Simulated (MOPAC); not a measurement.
# MoNH3SO2 (SMILES [NH2][Mo](=[O])([OH])=[S]) at PM6-D3H4

Aim: the vertical ionisation energy of MoNH3SO2 at PM6-D3H4, from 2 runs. 

The calculation is run with MOPAC 23.2.5.

1 further run of the same task is left out (set aside as unsound or not needed).

## 1. The system as given

MoNH3SO2: 8 atoms, total charge 0, spin state singlet. As SMILES, `[NH2][Mo](=[O])([OH])=[S]`. The shape was relaxed beforehand at PM6-D3H4. This is one conformer, not always the lowest.

Bond lengths: N1–Mo2 2.004 Å, Mo2–O3 1.689 Å, Mo2–O4 1.897 Å, Mo2–S5 2.124 Å, N1–H6 1.020 Å, N1–H7 1.019 Å, O4–H8 0.908 Å. Angles: N1–Mo2–O3 109.5°, N1–Mo2–O4 112.1°, N1–Mo2–S5 102.9°, O3–Mo2–O4 121.4°, O3–Mo2–S5 105.9°, O4–Mo2–S5 102.9°, Mo2–N1–H6 122.0°, Mo2–N1–H7 126.0°, Mo2–O4–H8 173.5°, H6–N1–H7 111.0°.

## 2. Vibrational wavenumbers at PM6-D3H4

Contents of mol.mop:

```
PM6-D3H4 FORCE THERMO AUX(PRECISION=6) T=10M THREADS=1
H3MoNO2S charge 0
[NH2][Mo](=[O])([OH])=[S]
N     -0.679159 +1     0.735668 +1     1.097501 +1
Mo     0.490061 +1    -0.370584 +1    -0.097101 +1
O      1.426940 +1    -1.415265 +1     0.843003 +1
O     -0.436511 +1    -0.986941 +1    -1.632850 +1
S      1.840324 +1     1.060066 +1    -0.898524 +1
H     -0.909854 +1     0.445467 +1     2.047368 +1
H     -0.964266 +1     1.699612 +1     0.930532 +1
H     -0.808575 +1    -1.355724 +1    -2.374995 +1
```

On the command line:

```console
$ mopac mol.mop
```

mol.out, shortened:

```text
MOPAC v23.2.5
PM6-D3H4 CALCULATION RESULTS
[...]
           Empirical Formula: H3 N O2 Mo S  =     8 atoms
      MOLECULAR POINT GROUP   :   C1
[...]
 DIPOLE           X         Y         Z       TOTAL
 POINT-CHG.    -2.547    -1.106     3.319     4.328
 HYBRID         0.024    -0.740    -0.870     1.143
 SUM           -2.524    -1.847     2.449     3.972
          GRADIENT NORM =   0.05393
[...]
          ZERO POINT ENERGY      23.004 KCAL/MOL
[...]
 FREQUENCY           139.05         N 1 -- Mo2         +30.3% (180.4%)      3.8%
[...]
 FREQUENCY           160.47         Mo2 -- O 4         +38.7% (131.2%)      0.0%
[...]
 FREQUENCY          1635.86         N 1 -- H 6         +48.4% ( 57.5%)      4.3%
[...]
 FREQUENCY          2437.74         O 4 -- H 8         +99.5% (100.0%)    100.0%
[...]
 FREQUENCY          2747.04         N 1 -- H 7         +51.2% ( 74.3%)     97.9%
[...]
 FREQUENCY          2885.91         N 1 -- H 6         +51.7% ( 69.3%)     99.3%
[...]
   TEMP. (K)   PARTITION FUNCTION   H.O.F.    ENTHALPY  HEAT CAPACITY ENTROPY
                                   KCAL/MOL   CAL/MOLE    CAL/K/MOL  CAL/K/MOL
 298.00  VIB.     0.3190D+02                  2849.2153    18.6075    16.4422
         ROT.     0.2283D+06                   888.2803     2.9808    27.4998
         INT.     0.7284D+07                  3737.4956    21.5883    43.9420
         TRA.     0.2277D+28                  1480.4672     4.9680    41.4183
         TOT.                      -87.744    5217.9628    26.5564    85.3603
 200.00  VIB.     0.6592D+01                  1254.1070    13.5968    10.0181
         ROT.     0.1255D+06                   596.1613     2.9808    26.3111
[...]
           FORCE CONSTANT IN CARTESIAN COORDINATES (Millidynes/A)
    ATOM   CHEMICAL       X               Y               Z
   NUMBER   SYMBOL  FORCE CONSTANT  FORCE CONSTANT  FORCE CONSTANT
      1       N        6.381571        4.680394        1.971130
      2      Mo        5.491474        8.948021        5.768097
      3       O        0.915181        5.916433        0.330941
      4       O        1.495867        2.645288        2.543553
      5       S        0.426800        0.871298        3.685901
      6       H        1.763775        3.011865        0.674126
      7       H        1.971989        2.428797        1.035242
      8       H        0.845411        1.430058        1.412770
[...]
 * JOB ENDED NORMALLY *
[...]
```

It took 0.3 s on 1 thread of Arm Neoverse V1, shared host.

## 3. The doublet cation: the energy at PM6-D3H4

Contents of calc.mop:

```
pm6-d3h4 disp 1scf charge=1 aux(precision=6) t=10m threads=1
H3MoNO2S energy

N     -0.679159 +1     0.735668 +1     1.097501 +1
Mo     0.490061 +1    -0.370584 +1    -0.097101 +1
O      1.426940 +1    -1.415265 +1     0.843003 +1
O     -0.436511 +1    -0.986941 +1    -1.632850 +1
S      1.840324 +1     1.060066 +1    -0.898524 +1
H     -0.909854 +1     0.445467 +1     2.047368 +1
H     -0.964266 +1     1.699612 +1     0.930532 +1
H     -0.808575 +1    -1.355724 +1    -2.374995 +1
```

On the command line:

```console
$ mopac calc.mop
```

calc.out, shortened:

```text
MOPAC v23.2.5
PM6-D3H4 CALCULATION RESULTS
[...]
           Empirical Formula: H3 N O2 Mo S  =     8 atoms
      MOLECULAR POINT GROUP   :   C1
[...]
     SCF FIELD WAS ACHIEVED
[...]
                              SUM =        103.27210 KCAL/MOL = FINAL HEAT OF FORMATION
          TOTAL ENERGY            =      -1164.98869 EV
          ELECTRONIC ENERGY       =      -3316.41104 EV
          CORE-CORE REPULSION     =       2151.42235 EV
          COSMO AREA              =        130.26 SQUARE ANGSTROMS
          COSMO VOLUME            =        121.55 CUBIC ANGSTROMS
          IONIZATION POTENTIAL    =         13.524386 EV
          ALPHA SOMO LUMO (EV)    =        -14.027 -5.140
          BETA  SOMO LUMO (EV)    =        -13.524 -7.776
          NO. OF ALPHA ELECTRONS  =         16
          NO. OF BETA  ELECTRONS  =         15
          MOLECULAR WEIGHT        =        177.0292         POINT GROUP:  C1
[...]
              NET ATOMIC CHARGES AND DIPOLE CONTRIBUTIONS
  ATOM NO.   TYPE          CHARGE      No. of ELECS.   s-Pop       p-Pop       d-Pop
    1          N          -0.221516        5.2215     1.51076     3.71076
    2         Mo           1.180193        4.8198     0.22157     0.52023     4.07801
    3          O          -0.329894        6.3299     1.72946     4.60044
    4          O          -0.542151        6.5422     1.60960     4.93255
    5          S           0.050312        5.9497     1.91059     3.89130     0.14780
    6          H           0.251906        0.7481     0.74809
    7          H           0.246898        0.7531     0.75310
    8          H           0.364253        0.6357     0.63575
 DIPOLE           X         Y         Z       TOTAL
 POINT-CHG.    -3.813     3.152     1.350     5.128
 HYBRID         0.201     0.618    -0.854     1.073
 SUM           -3.612     3.770     0.496     5.245
[...]
                    (S**2)  =    0.877575
[...]
 * JOB ENDED NORMALLY *
[...]
```

It took 0.06 s on 1 thread of Arm Neoverse V1, shared host.

## 4. Results

At PM6-D3H4:

| quantity | value |
| --- | --- |
| run 2, PM6-D3H4: heat of formation | -87.7 kcal/mol |
| run 2, PM6-D3H4: lowest harmonic wavenumber | 139 cm⁻¹ |
| run 2, PM6-D3H4: highest harmonic wavenumber | 2886 cm⁻¹ |
| run 2, PM6-D3H4: zero-point energy | 96.2 kJ/mol |
| doublet cation: total energy | -42.81254 Eh |
| doublet cation: HOMO energy (over α and β) | -13.52 eV |
| doublet cation: LUMO energy (over α and β) | -7.78 eV |
| doublet cation: dispersion energy | -2.61 kJ/mol |
| doublet cation: heat of formation | 103.3 kcal/mol |
| doublet cation: ⟨S²⟩ | 0.878 |
| vertical ionisation energy (to the doublet cation) | 8.283 eV |

Removing an electron at fixed nuclei costs 8.28 eV (191 kcal/mol). All 18 modes (run 2, PM6-D3H4) are real, so the shape is a minimum at this level. ⟨S²⟩ (doublet cation) is 0.88 where a pure doublet has 0.75: the reference is spin-contaminated.
